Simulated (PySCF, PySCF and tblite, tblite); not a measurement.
# C₆H₇NO: a path driven as rotation about a bond, and NMR exchange

Aim: the barrier and rate of rotation about a bond in C₆H₇NO (`C=NCC#CC(C)=O`), and what it does to NMR lines.

Computed with tblite 0.8.0 (tight binding) and PySCF 2.14.0 (DFT, with response routines of our own); each step states its level. Atoms count from 0 throughout.

## (1) The starting structure

15 atoms, charge 0, multiplicity 1; geometry from: force field or distance geometry start.

Bonds of the start (Å): C0–H8 1.10, C0–H9 1.10, C0–N1 1.30, C2–C3 1.47, C2–H10 1.10, C2–H11 1.09, C3–C4 1.21, C4–C5 1.45, C5–C6 1.50, C5–O7 1.23, C6–H12 1.09, C6–H13 1.10, C6–H14 1.10, N1–C2 1.46.

## (2) GFN2-xTB relaxation, start minimum

Job settings and geometry (Å):

```
{"job": {"xc": "GFN2-xTB", "basis": "xTB", "kind": "relax"}, "charge": 0, "multiplicity": 1}
C      3.104400    -0.201100    -0.614200
N      2.166800     0.676500    -0.815700
C      1.575100     1.198000     0.418700
C      0.257200     0.564100     0.533800
C     -0.814200     0.019300     0.652400
C     -2.104600    -0.628500     0.753500
C     -2.939100    -0.647800    -0.489800
O     -2.438200    -1.114300     1.827600
H      3.613200    -0.651600    -1.477400
H      3.418400    -0.545600     0.386700
H      1.446500     2.283500     0.308500
H      2.171500     1.027100     1.312300
H     -3.163600     0.372600    -0.796700
H     -2.411000    -1.189400    -1.283200
H     -3.886900    -1.154700    -0.277100
```

The run is started by

```
$ OMP_NUM_THREADS=1 python ens_run.py task.json out
```

The driver reads the study from task.json and runs its stages one after another.

The log of the run:

```text
step      E/eV     max force
  0    -633.50459    3.435
  1    -633.58362    3.015
  2    -633.65380    0.406
  3    -633.66439    0.414
  4    -633.66823    1.194
  5    -633.67970    0.327
  6    -633.68324    0.243
  7    -633.68810    0.162
  8    -633.68971    0.160
  9    -633.69171    0.138
 10    -633.69311    0.157
 11    -633.69422    0.091
 12    -633.69514    0.074
 13    -633.69591    0.088
 14    -633.69647    0.082
 15    -633.69678    0.037
 16    -633.69699    0.045
 17    -633.69720    0.063
 18    -633.69743    0.056
 19    -633.69761    0.034
 20    -633.69774    0.025
 21    -633.69786    0.029
 22    -633.69799    0.034
 23    -633.69815    0.035
 24    -633.69836    0.043
 25    -633.69862    0.051
 26    -633.69895    0.058
 27    -633.69935    0.071
 28    -633.69979    0.064
 29    -633.70024    0.050
 30    -633.70074    0.054
 31    -633.70130    0.062
 32    -633.70191    0.078
 33    -633.70248    0.066
 34    -633.70294    0.051
 35    -633.70333    0.053
 36    -633.70373    0.058
 37    -633.70420    0.055
 38    -633.70466    0.053
 39    -633.70498    0.054
 40    -633.70502    0.110
 41    -633.70529    0.030
 42    -633.70540    0.028
 43    -633.70560    0.042
 44    -633.70578    0.041
 45    -633.70597    0.034
 46    -633.70614    0.032
 47    -633.70631    0.034
 48    -633.70647    0.036
 49    -633.70659    0.025
 50    -633.70668    0.024
 51    -633.70674    0.024
 52    -633.70681    0.025
 53    -633.70693    0.030
 54    -633.70709    0.039
 55    -633.70726    0.038
 56    -633.70741    0.030
 57    -633.70755    0.033
 58    -633.70769    0.030
 59    -633.70781    0.044
 60    -633.70791    0.029
 61    -633.70798    0.025
 62    -633.70806    0.027
 63    -633.70813    0.028
 64    -633.70821    0.035
 65    -633.70828    0.028
 66    -633.70836    0.027
 67    -633.70842    0.034
 68    -633.70848    0.051
 69    -633.70856    0.032
 70    -633.70869    0.044
 71    -633.70883    0.055
 72    -633.70902    0.042
 73    -633.70920    0.044
 74    -633.70935    0.037
 75    -633.70949    0.042
 76    -633.70962    0.034
 77    -633.70974    0.026
 78    -633.70982    0.030
 79    -633.70991    0.039
 80    -633.71001    0.040
 81    -633.71011    0.033
 82    -633.71020    0.022
 83    -633.71029    0.026
 84    -633.71037    0.027
 85    -633.71045    0.024
 86    -633.71051    0.021
 87    -633.71057    0.030
 88    -633.71067    0.036
 89    -633.71079    0.032
 90    -633.71093    0.030
 91    -633.71104    0.027
 92    -633.71115    0.032
 93    -633.71126    0.033
 94    -633.71135    0.028
 95    -633.71141    0.018
 96    -633.71145    0.023
 97    -633.71147    0.012
 98    -633.71150    0.012
 99    -633.71153    0.012
100    -633.71156    0.012
101    -633.71158    0.012
102    -633.71160    0.011
103    -633.71163    0.012
104    -633.71166    0.016
105    -633.71171    0.023
106    -633.71179    0.031
107    -633.71192    0.050
108    -633.71206    0.049
109    -633.71230    0.061
110    -633.71263    0.073
111    -633.71311    0.079
112    -633.71351    0.072
113    -633.71397    0.077
114    -633.71423    0.179
115    -633.71472    0.055
116    -633.71502    0.041
117    -633.71543    0.050
118    -633.71556    0.041
119    -633.71573    0.035
120    -633.71594    0.034
121    -633.71606    0.029
122    -633.71614    0.036
123    -633.71621    0.035
124    -633.71627    0.030
125    -633.71634    0.020
126    -633.71640    0.017
127    -633.71645    0.017
128    -633.71649    0.018
129    -633.71652    0.039
130    -633.71656    0.026
131    -633.71659    0.030
132    -633.71664    0.029
133    -633.71668    0.020
134    -633.71673    0.018
135    -633.71675    0.012
136    -633.71677    0.012
137    -633.71679    0.008
138    -633.71680    0.007
139    -633.71680    0.004
140    -633.71681    0.004
141    -633.71681    0.004
142    -633.71681    0.003
```

Relaxing gained 0.212 eV and moved the atoms by 0.43 Å on average (rms).

## (3) Relaxed scan, rotation

Job settings and geometry (Å):

```
{"job": {"xc": "GFN2-xTB", "basis": "xTB", "coordinate": [["t", [8, 0, 1, 2], 0.5], ["t", [9, 0, 1, 2], 0.5]], "kind": "drive"}, "charge": 0, "multiplicity": 1}
C      3.123598    -0.030587    -0.820111
N      2.103602     0.682473    -0.714623
C      1.570747     0.989906     0.586688
C      0.199520     0.533734     0.683089
C     -0.929477     0.115776     0.712853
C     -2.284613    -0.352430     0.818020
C     -2.855488    -0.790923    -0.506990
O     -2.887523    -0.385848     1.862992
H      3.500894    -0.242305    -1.809462
H      3.675582    -0.459098     0.025742
H      1.572256     2.081870     0.690408
H      2.158074     0.549678     1.412660
H     -2.826601     0.041421    -1.207799
H     -2.245630    -1.593833    -0.917243
H     -3.879356    -1.131844    -0.376795
```

The log of the run:

```text
point  coordinate     E/eV
  0    -76.300     -633.64987
  1    -62.500     -633.45932
  2    -48.400     -633.14442
  3    -31.300     -632.75122
  4    -15.100     -632.79661
  5     -0.100     -632.80004
  6     15.000     -632.80331
  7     31.600     -632.85143
  8     48.000     -633.20526
  9     62.200     -633.50259
 10     76.100     -633.69085
 11     89.900     -633.75326
```

The highest point is number 3, 20.7 kcal/mol above the first.

## (4) Nudged elastic band, leg 1

Changed since step 3:

```diff
@@ -1,2 +1,2 @@
-{"job": {"xc": "GFN2-xTB", "basis": "xTB", "coordinate": [["t", [8, 0, 1, 2], 0.5], ["t", [9, 0, 1, 2], 0.5]], "kind": "drive"}, "charge": 0, "multiplicity": 1}
+{"job": {"xc": "GFN2-xTB", "basis": "xTB", "kind": "neb"}, "charge": 0, "multiplicity": 1}
 C      3.123598    -0.030587    -0.820111
```

The log of the run:

```text
image   E - E0 / eV
  0       0.0000
  1       0.0235
  2       0.2005
  3       0.9974
  4       0.1538
  5      -0.0054
  6      -0.0385
```

The run did not converge, so its numbers are no properties of the molecule.

## (5) Saddle search, leg 1

Job settings and geometry (Å):

```
{"job": {"xc": "GFN2-xTB", "basis": "xTB", "kind": "saddle"}, "charge": 0, "multiplicity": 1}
C      3.312620     0.046134    -0.960298
N      2.314350     0.161126    -0.240643
C      1.577158     0.779332     0.767759
C      0.155650     0.478922     0.684636
C     -1.006737     0.161102     0.669517
C     -2.406014    -0.164759     0.712662
C     -2.910702    -0.832142    -0.541349
O     -3.103198     0.093795     1.664328
H      3.207765     0.020631    -2.048950
H      4.329390    -0.183126    -0.586278
H      1.718220     1.859484     0.637145
H      1.897277     0.524559     1.802095
H     -2.884835    -0.107780    -1.354213
H     -2.269315    -1.665047    -0.820606
H     -3.931629    -1.172230    -0.385805
```

The log of the run:

```text
step      E/eV     max force
  0    -632.75122   1.6195
  1    -632.91723   1.4477
  2    -633.03239   1.1330
  3    -633.15941   1.0834
  4    -633.31522   0.8903
  5    -633.41082   0.4722
  6    -633.49772   0.4262
  7    -633.56324   0.4490
  8    -633.60680   0.5884
  9    -633.65103   0.5260
 10    -633.67115   0.5816
 11    -633.68944   0.3954
 12    -633.69642   0.4602
 13    -633.70211   0.4264
 14    -633.70194   0.4314
 15    -633.70626   0.3089
 16    -633.71276   0.1017
 17    -633.71334   0.2456
 18    -633.71400   0.0549
 19    -633.71510   0.0651
 20    -633.71531   0.0407
 21    -633.71549   0.0701
 22    -633.71540   0.1101
 23    -633.71487   0.1137
 24    -633.71574   0.1744
 25    -633.71470   0.2171
 26    -633.71438   0.0163
 27    -633.71341   0.1651
 28    -633.71443   0.0226
 29    -633.71439   0.0334
 30    -633.71434   0.0493
 31    -633.71426   0.0252
 32    -633.71379   0.0662
 33    -633.71416   0.0073
 34    -633.71390   0.0239
 35    -633.71408   0.0083
 36    -633.71409   0.0065
 37    -633.71407   0.0088
 38    -633.71402   0.0114
 39    -633.71391   0.0114
 40    -633.71376   0.0105
 41    -633.71360   0.0112
 42    -633.71334   0.0171
 43    -633.71312   0.0175
 44    -633.71299   0.0095
 45    -633.71258   0.0203
 46    -633.71233   0.0204
 47    -633.71190   0.0298
 48    -633.71162   0.0430
 49    -633.71168   0.0188
 50    -633.71166   0.0309
 51    -633.71108   0.0334
 52    -633.71014   0.0494
 53    -633.70911   0.0530
 54    -633.71012   0.0977
 55    -633.70971   0.0129
 56    -633.71063   0.0112
 57    -633.71175   0.0362
 58    -633.71109   0.0104
 59    -633.71171   0.0125
 60    -633.71228   0.0166
 61    -633.71278   0.0121
 62    -633.71340   0.0242
 63    -633.71392   0.0322
 64    -633.71434   0.0336
 65    -633.71466   0.0323
 66    -633.71504   0.0218
 67    -633.71506   0.0737
 68    -633.71518   0.0093
 69    -633.71525   0.0228
 70    -633.71519   0.0314
lowest wavenumbers (cm-1): 31.4 55.1 89.4 103.0 142.2 172.3
```

The run did not converge, so its numbers are no properties of the molecule.

Point group C1; 0 imaginary modes.

## (6) Saddle search, leg 1

Job settings and geometry (Å):

```
{"job": {"xc": "GFN2-xTB", "basis": "xTB", "kind": "saddle"}, "charge": 0, "multiplicity": 1}
C      3.174383     0.028881    -0.995454
N      2.306623     0.409456    -0.206992
C      1.619570     0.869744     0.909687
C      0.216039     0.481780     0.724539
C     -0.944534     0.170192     0.656063
C     -2.338709    -0.190465     0.662657
C     -2.813653    -0.861242    -0.600029
O     -3.053419     0.032879     1.610793
H      2.739525    -0.388411    -1.905266
H      4.285766     0.037801    -0.977260
H      1.651379     1.966816     0.952374
H      1.926608     0.493702     1.905488
H     -2.756997    -0.148965    -1.421036
H     -2.170670    -1.706581    -0.833652
H     -3.841911    -1.195586    -0.481913
```

The log of the run:

```text
step      E/eV     max force
  0    -632.71940   0.6965
  1    -632.75519   0.4581
  2    -632.78765   0.5072
  3    -632.79505   0.3913
  4    -632.79747   0.3264
  5    -632.79870   0.3088
  6    -632.79962   0.1825
  7    -632.79958   0.2163
  8    -632.79972   0.1352
  9    -632.80025   0.0335
 10    -632.80027   0.0476
 11    -632.80030   0.1474
 12    -632.80049   0.0432
 13    -632.80047   0.0791
 14    -632.80051   0.0395
 15    -632.80060   0.0114
 16    -632.80062   0.0044
 17    -632.80062   0.0014
lowest wavenumbers (cm-1): -448.7 20.4 57.6 93.3 108.0 138.0
```

Point group Cs; 1 imaginary mode, 449i cm⁻¹, carried by N1, C0. Steps downhill from it reached both ends.

At the saddle the angle C0–N1–C2 (178°) is nearly straight.

## (7) Shieldings, start: PBE0/pcSseg-1

Job settings and geometry (Å):

```
{"job": {"kind": "nmr", "xc": "PBE0", "basis": "pcSseg-1", "pop": false}, "charge": 0, "multiplicity": 1}
C      3.123598    -0.030587    -0.820111
N      2.103602     0.682473    -0.714623
C      1.570747     0.989906     0.586688
C      0.199520     0.533734     0.683089
C     -0.929477     0.115776     0.712853
C     -2.284613    -0.352430     0.818020
C     -2.855488    -0.790923    -0.506990
O     -2.887523    -0.385848     1.862992
H      3.500894    -0.242305    -1.809462
H      3.675582    -0.459098     0.025742
H      1.572256     2.081870     0.690408
H      2.158074     0.549678     1.412660
H     -2.826601     0.041421    -1.207799
H     -2.245630    -1.593833    -0.917243
H     -3.879356    -1.131844    -0.376795
```

The log of the run:

```text
coarse grid: 13008 points
cycle   1  E = -362.0573275609  dE =  1.278e+00  |g| = 8.178e-01  |ddm| = 3.791e+00
cycle   2  E = -361.6549468906  dE =  4.024e-01  |g| = 1.643e+00  |ddm| = 3.061e+00
cycle   3  E = -362.1867900510  dE = -5.318e-01  |g| = 1.988e-01  |ddm| = 2.365e+00
cycle   4  E = -362.1953981780  dE = -8.608e-03  |g| = 7.627e-02  |ddm| = 2.844e-01
cycle   5  E = -362.1963896481  dE = -9.915e-04  |g| = 3.738e-02  |ddm| = 8.410e-02
cycle   6  E = -362.1966722467  dE = -2.826e-04  |g| = 8.637e-03  |ddm| = 2.823e-02
cycle   7  E = -362.1966861346  dE = -1.389e-05  |g| = 4.050e-03  |ddm| = 8.269e-03
cycle   8  E = -362.1966893975  dE = -3.263e-06  |g| = 1.483e-03  |ddm| = 3.660e-03
final grid: 127056 points
cycle   9  E = -362.2542595291  dE = -1.217e-05  |g| = 1.280e-02  |ddm| = 4.032e-02
cycle  10  E = -362.2541608192  dE =  9.871e-05  |g| = 2.560e-02  |ddm| = 3.556e-02
cycle  11  E = -362.2542925423  dE = -1.317e-04  |g| = 2.302e-03  |ddm| = 2.581e-02
cycle  12  E = -362.2542937177  dE = -1.175e-06  |g| = 4.330e-04  |ddm| = 1.987e-03
cycle  13  E = -362.2542937460  dE = -2.832e-08  |g| = 2.445e-04  |ddm| = 5.268e-04
cycle  14  E = -362.2542937601  dE = -1.402e-08  |g| = 5.178e-05  |ddm| = 2.113e-04
cycle  15  E = -362.2542937607  dE = -6.393e-10  |g| = 1.332e-05  |ddm| = 7.008e-05
converged SCF energy = -362.2542937607

GIAO shielding tensors (ppm)
atom      isotropic    diamagn.    paramagn.     s11        s22        s33       span
  0 C       28.202     253.917    -225.715    -71.231     39.512    116.326    187.557
  1 N     -133.955     329.830    -463.786   -517.911   -143.999    260.044    777.955
  2 C      131.512     252.540    -121.028    107.923    120.711    165.902     57.979
  3 C       90.341     265.326    -174.985     16.672     29.590    224.761    208.088
  4 C       97.299     260.956    -163.657      9.333     23.127    259.437    250.104
  5 C       -0.345     248.457    -248.803   -101.689     -1.834    102.487    204.176
  6 C      150.689     252.378    -101.690    126.529    132.983    192.554     66.025
  7 O     -357.038     395.838    -752.876   -963.692   -460.252    352.830   1316.523
  8 H       24.357      29.415      -5.058     22.965     23.989     26.116      3.151
  9 H       24.018      29.998      -5.980     20.938     24.536     26.579      5.642
 10 H       26.563      28.691      -2.128     23.509     25.505     30.675      7.166
 11 H       27.669      31.160      -3.491     24.132     27.609     31.265      7.133
 12 H       29.210      29.890      -0.679     26.370     29.317     31.944      5.574
 13 H       29.290      30.687      -1.397     26.352     29.498     32.020      5.668
 14 H       29.658      27.924       1.734     26.601     27.560     34.814      8.213
```

Wall time 18 s (1 thread of Arm Neoverse V1, shared host); peak memory 0.77 GiB.

Key values: HOMO -7.63 eV, LUMO -1.43 eV; dipole 3.77 D.

## (8) Shieldings, saddle of leg 1: PBE0/pcSseg-1

Job settings and geometry (Å):

```
{"job": {"kind": "nmr", "xc": "PBE0", "basis": "pcSseg-1", "pop": false}, "charge": 0, "multiplicity": 1}
C      2.988832     0.028267    -1.088767
N      2.315492     0.403803    -0.132587
C      1.607625     0.848685     0.966130
C      0.179825     0.525582     0.910800
C     -0.973203     0.208192     0.761193
C     -2.364749    -0.135998     0.653352
C     -2.686109    -0.881920    -0.618441
O     -3.179747     0.147497     1.497617
H      2.553672    -0.517309    -1.938873
H      4.072693     0.212991    -1.158167
H      1.715165     1.940469     1.057155
H      2.030325     0.406633     1.881435
H     -2.415566    -0.269471    -1.476765
H     -2.098212    -1.797081    -0.661284
H     -3.746042    -1.120340    -0.652798
```

The log of the run:

```text
coarse grid: 13008 points
cycle   1  E = -362.0118840637  dE =  1.369e+00  |g| = 8.256e-01  |ddm| = 3.822e+00
cycle   2  E = -361.6078594601  dE =  4.040e-01  |g| = 1.650e+00  |ddm| = 3.106e+00
cycle   3  E = -362.1423077389  dE = -5.344e-01  |g| = 2.070e-01  |ddm| = 2.397e+00
cycle   4  E = -362.1517888533  dE = -9.481e-03  |g| = 7.039e-02  |ddm| = 3.251e-01
cycle   5  E = -362.1526153319  dE = -8.265e-04  |g| = 3.380e-02  |ddm| = 8.915e-02
cycle   6  E = -362.1528444837  dE = -2.292e-04  |g| = 8.515e-03  |ddm| = 2.821e-02
cycle   7  E = -362.1528581895  dE = -1.371e-05  |g| = 3.786e-03  |ddm| = 8.173e-03
cycle   8  E = -362.1528609601  dE = -2.771e-06  |g| = 1.462e-03  |ddm| = 3.625e-03
final grid: 127056 points
cycle   9  E = -362.2111620258  dE = -1.068e-05  |g| = 1.273e-02  |ddm| = 4.938e-02
cycle  10  E = -362.2110645737  dE =  9.745e-05  |g| = 2.550e-02  |ddm| = 3.860e-02
cycle  11  E = -362.2111945032  dE = -1.299e-04  |g| = 2.212e-03  |ddm| = 2.664e-02
cycle  12  E = -362.2111955984  dE = -1.095e-06  |g| = 4.218e-04  |ddm| = 1.997e-03
cycle  13  E = -362.2111956266  dE = -2.823e-08  |g| = 2.349e-04  |ddm| = 5.279e-04
cycle  14  E = -362.2111956396  dE = -1.299e-08  |g| = 5.195e-05  |ddm| = 2.363e-04
cycle  15  E = -362.2111956403  dE = -6.606e-10  |g| = 1.204e-05  |ddm| = 7.169e-05
converged SCF energy = -362.2111956403

GIAO shielding tensors (ppm)
atom      isotropic    diamagn.    paramagn.     s11        s22        s33       span
  0 C       45.512     251.483    -205.971    -14.091     15.889    134.736    148.827
  1 N     -198.777     338.240    -537.017   -854.326   -110.827    368.823   1223.149
  2 C      144.432     247.210    -102.778    128.610    145.682    159.004     30.394
  3 C       89.587     267.601    -178.015     20.054     23.895    224.811    204.757
  4 C      101.289     261.678    -160.389     21.406     25.145    257.314    235.908
  5 C       -0.335     247.889    -248.223   -101.294     -2.504    102.794    204.087
  6 C      150.592     252.140    -101.548    126.824    132.520    192.432     65.608
  7 O     -356.091     394.753    -750.844   -961.470   -458.509    351.705   1313.174
  8 H       22.700      32.464      -9.764     20.290     21.983     25.827      5.537
  9 H       22.718      25.947      -3.229     20.393     21.193     26.568      6.175
 10 H       25.297      26.720      -1.423     20.550     24.823     30.518      9.968
 11 H       25.296      26.718      -1.422     20.546     24.825     30.519      9.973
 12 H       29.264      30.594      -1.329     26.440     29.363     31.989      5.549
 13 H       29.264      30.605      -1.341     26.436     29.373     31.982      5.546
 14 H       29.660      28.131       1.529     26.603     27.605     34.771      8.167
```

Run time: 18 s. Hardware: 1 thread of Arm Neoverse V1, shared host; peak memory 0.78 GiB.

This run: HOMO -6.14 eV, LUMO -1.38 eV; dipole 3.85 D.

(Continued in part 2 of 2.)
